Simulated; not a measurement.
**Iron, simple cubic: HSE06 after PBE**

How do the levels and moments change when part of the exchange is made exact, and what does it cost? The cell comes from an earlier PBE relaxation. Exact exchange is dear, so the k-mesh is coarse, and PBE is run on the same mesh for comparison.

Computed with an electronic-structure code (DFT, plane waves (420 eV) with PBE-made PAW files, scalar-relativistic; functionals as named at each step, unless a step says otherwise).

### Step 1. The structure to begin with

It takes space group Pm-3m (No. 221, cubic). The conventional cell has a = 2.373 Å, b = 2.373 Å, c = 2.373 Å, α = 90.00°, β = 90.00°, γ = 90.00°. Around Fe (site symmetry m-3m) lie 6 Fe at 2.37 Å.

As a file:

```
Fe
1.0
     0.00000    2.37265    2.37265
     2.37265    0.00000    2.37265
     2.37265    2.37265    0.00000
Fe
2
Direct
  0.00000 0.00000 0.00000
  0.50000 0.50000 0.50000
```

The atoms start with moments of +2.14, -2.14 μB.

### Step 2. PBE, coarse mesh

The run with PBE.

input.yaml reads:

```yaml
crystal:
  lattice:
    - [0.0, 2.3726450178, 2.3726450178]
    - [2.3726450178, 0.0, 2.3726450178]
    - [2.3726450178, 2.3726450178, 0.0]
  atoms:
    - { symbol: Fe, position: [0.0, 0.0, 0.0], spin: 2.14 }
    - { symbol: Fe, position: [0.5, 0.5, 0.5], spin: -2.14 }
hamiltonian:
  xc: pbe
  pseudopotentials:
    kind: paw
    paw:
      Fe: "pseudopotentials/Fe.paw"
basis:
  ecutwfc: 420
  fft_grid_basis: typed
kpoints:
  mp_grid: { grid: [6, 6, 6], shift: [0, 0, 0] }
magnetization:
  spin_polarized: true
scf:
  occupations: { method: fermi_dirac, width: 0.1 }
output:
  write_density: true
  write_potential: true
  elf: true
  volumetric_format: npy
```

Started as:

```sh
dft run input.yaml --threads 4 --pin off --max-ram 8192MiB --backend cpu --events-out ev --progress --plain --runs-dir out
```

The program printed:

```text
Warning: RAYON_NUM_THREADS=4 ignored (pool sized by the plan → 4); use --threads N
Engine: dft, aarch64-unknown-linux-gnu
Pseudopotentials: kind: paw
Pseudopotential: Fe, paw, valence charge 16, recommended cutoff 420 eV (normal), <dir>
Functional definition: PBE
  parameter kappa = 0.804
  parameter beta = 0.06672455060314922
  exchange = pbe_x(kappa = kappa, mu = beta*pi^2/3)
  correlation = pbe_c(beta = beta)
Crystal: 2 atoms, lattice volume = 26.713 Å³
Basis set: ecut = 420 eV, 531 PW (Γ)
Bands: 23, of which v1, the nominal top of the filled ones, is band 16 counted from 1 (15 counted from 0)
Symmetry: 48 space group operations
Space group: Fm-3m (ITA 225), of the structure as read, at distance tolerance 3.0e-5 Å
Magnetic group: BNS 225.121 (UNI 1623), of the structure as read, at distance tolerance 3.0e-5 Å
k-points: 16 of 216
Non-local potential: Fe, projectors of the file, l = 0: 3, l = 1: 2, l = 2: 3, l = 3: 1
PAW form: soft (Blöchl's): semilocal exchange-correlation on the pseudo side does not see the compensation charge
PAW one-centre angular grid: Fe, 590 points (default); XC on 64 Gauss nodes
Initial density: superposition of atomic densities (chi_scale 0.1, normalization cell)
Starting moments: Σ|m| = 4.28 μB on 2 of 2 sites
Starting magnetic order: antiferromagnet; a translation exchanges its spin sublattices: spin-degenerate at every k-point
Initial wavefunctions: pseudopotential atomic-orbital guess
Functional: x = pbe(κ = 0.804, μ = 0.2195149727645171), c = pbe(β = 0.06672455060314922)
SCF iter   1: F=—  HF=-8958.193262 eV  |F-HF|=—  |Δ(HF+E_count)|=         —  Δρ=5.38e-2 (↑5.38e-2 ↓5.38e-2)  dr2=1.37e0  dr2_m=1.77e-1  M=0.000 μB ∫|m|=4.406 μB  β_m=0.30  ethr=3.10e-3  ⟨swp⟩=4.4  Hψ=1357  notcnv=0
Mixer restart at iter 1: flushing history
preconditioner: auto → Kerker (q_TF=auto, 2.812 Å⁻¹)  [metal: Δε(μ)=0.089 eV  Ē_g=7.266 eV  σ=0.100 eV  W_gap=0.21  n_scr=14 (ndim 8)  ℏωp=28.7 eV  f_vac=0.000  D(μ)=4.72/eV (n_scr^D=64)]
spin=Collinear: Kerker preconditioning applied to the charge; magnetization (m = ρ↑ − ρ↓) channel mixes plain (no charge-response kernel on spin).
SCF iter   2: F=—  HF=-8957.863976 eV  |F-HF|=—  |Δ(HF+E_count)|=   3.29e-1  Δρ=3.41e-2 (↑3.41e-2 ↓3.41e-2)  dr2=1.26e-1  dr2_m=2.15e-1  M=0.000 μB ∫|m|=4.580 μB  β_m=0.43  ethr=3.10e-3  ⟨swp⟩=2.4  Hψ=587  notcnv=0
SCF iter   3: F=—  HF=-8958.342053 eV  |F-HF|=—  |Δ(HF+E_count)|=         —  Δρ=3.83e-2 (↑3.83e-2 ↓3.83e-2)  dr2=1.22e-1  dr2_m=2.94e-1  M=0.000 μB ∫|m|=4.960 μB  β_m=1.00  ethr=3.94e-4  ⟨swp⟩=2.1  Hψ=462  notcnv=0
Mixer restart at iter 3: flushing history
SCF iter   4: F=—  HF=-8958.813610 eV  |F-HF|=—  |Δ(HF+E_count)|=   4.72e-1  Δρ=3.09e-2 (↑3.09e-2 ↓3.09e-2)  dr2=6.44e-1  dr2_m=1.71e-2  M=0.000 μB ∫|m|=4.764 μB  β_m=0.43  ethr=1.56e-4  ⟨swp⟩=2.2  Hψ=742  notcnv=0
SCF iter   5: F=—  HF=-8958.810263 eV  |F-HF|=—  |Δ(HF+E_count)|=   3.35e-3  Δρ=1.54e-2 (↑1.54e-2 ↓1.54e-2)  dr2=2.95e-2  dr2_m=5.20e-2  M=0.000 μB ∫|m|=4.632 μB  β_m=0.47  ethr=1.56e-4  ⟨swp⟩=2.9  Hψ=898  notcnv=0
SCF iter   6: F=—  HF=-8958.824397 eV  |F-HF|=—  |Δ(HF+E_count)|=   1.41e-2  Δρ=1.14e-2 (↑1.14e-2 ↓1.14e-2)  dr2=2.63e-2  dr2_m=2.61e-2  M=0.000 μB ∫|m|=4.578 μB  β_m=0.41  ethr=9.23e-5  ⟨swp⟩=1.4  Hψ=376  notcnv=0
SCF iter   7: F=—  HF=-8958.831723 eV  |F-HF|=—  |Δ(HF+E_count)|=   7.33e-3  Δρ=5.87e-3 (↑5.87e-3 ↓5.87e-3)  dr2=2.11e-3  dr2_m=7.29e-3  M=0.000 μB ∫|m|=4.484 μB  β_m=0.87  ethr=8.22e-5  ⟨swp⟩=2.0  Hψ=600  notcnv=0
SCF iter   8: F=—  HF=-8958.830077 eV  |F-HF|=—  |Δ(HF+E_count)|=   1.65e-3  Δρ=5.46e-4 (↑5.46e-4 ↓5.46e-4)  dr2=2.12e-4  dr2_m=4.02e-6  M=0.000 μB ∫|m|=4.449 μB  β_m=0.86  ethr=6.58e-6  ⟨swp⟩=2.0  Hψ=705  notcnv=0
SCF iter   9: F=—  HF=-8958.830367 eV  |F-HF|=—  |Δ(HF+E_count)|=   2.89e-4  Δρ=1.74e-4 (↑1.74e-4 ↓1.74e-4)  dr2=1.13e-5  dr2_m=3.57e-6  M=0.000 μB ∫|m|=4.438 μB  β_m=0.93  ethr=6.61e-7  ⟨swp⟩=2.1  Hψ=508  notcnv=0
SCF iter  10: F=—  HF=-8958.830369 eV  |F-HF|=—  |Δ(HF+E_count)|=   2.47e-6  Δρ=7.88e-5 (↑7.88e-5 ↓7.88e-5)  dr2=3.53e-6  dr2_m=5.02e-7  M=0.000 μB ∫|m|=4.435 μB  β_m=0.97  ethr=3.54e-8  ⟨swp⟩=2.3  Hψ=571  notcnv=0
SCF iter  11: F=—  HF=-8958.830369 eV  |F-HF|=—  |Δ(HF+E_count)|=   3.84e-7  Δρ=9.67e-6 (↑9.67e-6 ↓9.67e-6)  dr2=2.91e-8  dr2_m=1.35e-8  M=0.000 μB ∫|m|=4.435 μB  β_m=0.98  ethr=1.10e-8  ⟨swp⟩=2.0  Hψ=478  notcnv=0
SCF iter  12: F=-8958.830369 eV  HF=-8958.830369 eV  |F-HF|=1.91e-9  |Δ(HF+E_count)|=   2.91e-8  Δρ=2.65e-6 (↑2.65e-6 ↓2.65e-6)  dr2=4.10e-9  dr2_m=5.10e-10  M=0.000 μB ∫|m|=4.435 μB  ethr=9.11e-11  ⟨swp⟩=1.6  Hψ=1021  notcnv=0
SCF 1 converged in 12 iterations: F = -8958.830369 eV  dr2 = 4.10e-9
WARN: an SCF from ferromagnetic starting moments (-2.14, -2.14 Bohr magnetons, atom by atom) was not made, by what the run has read of turns of its moments that order reads lower: the deck asks for what bars it, or types moments that do (magnetization.spin_polarized, in the input reference, names some of the keys), or the run goes by scf.lower_state_search: light, the default, which as a rule tries one only behind a close that has lost an order of both signs, or on which an open d or half-filled 4f shell of a PAW file has lost a moment that was set nearer to Hund's than to what is left; or, under a Hubbard U, one that names an f shell that the input leaves bare beside given moments, or a larger moment for a shell of low spin that is given one. standard, with a start from the atoms, tries one behind each close (in a relaxation, ahead of its steps or at their end). To set out from that order, type those moments (crystal.atoms[].spin; where shells were raised to Hund's moment, beside crystal.symmetry.detect: false) under scf.lower_state_search: light. The bands of the close that named these starting moments, or of the one ahead of a search that led to it (under cold or Methfessel-Paxton smearing those of the Gaussian ahead of it) read a cost of -772.27 meV for the turn to them, carried on from a small turn (-772.27 by the pairs of d shells alone)
SCF converged after 12 iterations
Magnetization: 0.0000 μB (16.0000 up, 16.0000 down)
Absolute magnetization: 4.4355 μB (∫|ρ↑−ρ↓|, with the PAW one-centre terms)
Spin contamination: 1.6958 ħ² per cell (⟨S²⟩ above its minimum at these occupations)
Per-site moments (μB) at R_I (Å): [(2.092952634552993, 0.9787160698425), (-2.092952634552993, 0.9787160698425)]
Free energy (F): -8958.830369 eV
Harris-Foulkes:  -8958.830369 eV  (|F-HF|=1.91e-9)
Internal energy: -8958.670469 eV  (E = F + TS)
E sigma→0 (E₀):  -8958.750419 eV
Entropy (-TS):   -0.159901 eV (-79.950 meV/atom)
Fermi energy:    15.756247 eV
--- Per-component energies (eV) ---
  E_band       = -528.116376
  E_kinetic    = 698.955870
  E_local      = -4678.598183  (includes V_loc(G=0)·N_el)
  E_nonlocal   = 441.199255
  E_hartree    = 1956.903600
  E_xc         = -233.628184
  E_vxc        = -300.678157  (∫ρ·V_xc dr)
  E_paw        = -2735.278264  (= ΣΔE_a)
  E_vpaw       = -602.809484  (= ΣTr[D̂ρ^β])
  E_aug_tail   = 0.001633  (compensation charges beyond the density's cutoff)
  E_ewald      = -4408.226196
  E_smearing   = -0.159901  (= −TS)
  E_closure    = 0.000000  (closes the sum)
  Σ components = -8958.830369   (vs F -8958.830369, Δ=0.00e0)
--- Band table (eV; the first three rows and the last of 32) ---
  k-point 0 ↑: bands = ["-72.7554", "-70.3624", "-38.8132", "-38.8132", "-38.8132", "-36.4521", "-36.4521", "-36.4521", "7.6934", "12.0019", "12.0019", "12.1329", "12.1329", "12.1329", "16.4570", "16.4570", "16.4570", "17.1703", "17.1703", "27.2613", "27.2613", "27.2613", "27.7386"]
  k-point 1 ↑: bands = ["-72.7544", "-70.3627", "-38.8146", "-38.8115", "-38.8115", "-36.4596", "-36.4559", "-36.4559", "8.2960", "12.0904", "12.1969", "12.1969", "12.3652", "12.3652", "16.2209", "16.3084", "16.3084", "16.6981", "16.6981", "23.8107", "27.2723", "27.2723", "28.2128"]
  k-point 2 ↑: bands = ["-72.7525", "-70.3634", "-38.8174", "-38.8080", "-38.8080", "-36.4745", "-36.4635", "-36.4635", "9.9227", "12.0522", "12.6629", "12.6629", "13.0110", "13.0110", "15.4429", "15.4429", "15.6896", "16.1236", "16.1236", "19.3593", "27.5253", "27.5253", "29.2711"]
  k-point 15 ↓: bands = ["-72.7511", "-70.3630", "-38.8376", "-38.8295", "-38.8137", "-36.4667", "-36.4538", "-36.4530", "11.4994", "12.1155", "12.5480", "12.8395", "13.1955", "13.6923", "15.2600", "15.5600", "16.0722", "16.2363", "17.0691", "19.0603", "20.2123", "20.4031", "29.2204"]
```

Caution: the run may have ended on a state that is not the lowest.

Wall time 0.82 s (4 threads of Arm Neoverse V2, shared host); peak memory 0.3 GiB.

Density in a lattice plane of the grid's cell (edges 3.36 and 3.36 Å, at 0.000 of the third edge), which holds Fe. It is the smooth density of the valence electrons, not physical close to the nuclei.

Ten even steps from '0' (0.17 e/Å³) to '9' (35.69 e/Å³):
```
876421000000000000000135
454321000000000000000013
222210000000000000000001
011100000000000000000000
000000000000000000000000
000000000000000000000000
000000000000000000000000
000000000000000000000000
000000000000000000000000
000000000000000000000000
000000000000000000000000
000000000000000000000000
000000000000000000000000
000000000000000000000000
000000000000000000000000
000000000000000000000111
210000000000000000001222
431000000000000000012345
853100000000000000012467
985310000000000000001358
```
Columns run along the first of these edges and rows up along the second, over one cell in 24 and 20 even steps from the bottom left corner. Atoms in the plane (fractional): Fe at (0.00, 0.00).

Spin density (up less down) in a lattice plane of the grid's cell (edges 3.36 and 3.36 Å, at 0.000 of the third edge), which holds Fe.

Ten even steps from ' ' (-0.02 e/Å³) to '@' (5.36 e/Å³):
```
####**==::..                            ..::--++
==++==--::..                              ..::--
::::::::....                                  ..
..........                                      
                                                
                                                
                                                
                                                
                                                
                                                
                                                
                                                
                                                
                                                
                                                
..                                      ........
::..                                  ....::::::
==--::..                              ..::--==++
##++--::..                            ..::==**##
@@%%++--..                              ..--++%%
```
Columns run along the first of these edges and rows up along the second, over one cell in 24 and 20 even steps from the bottom left corner. Atoms in the plane (fractional): Fe at (0.00, 0.00).

(Continued in part 2 of 2.)
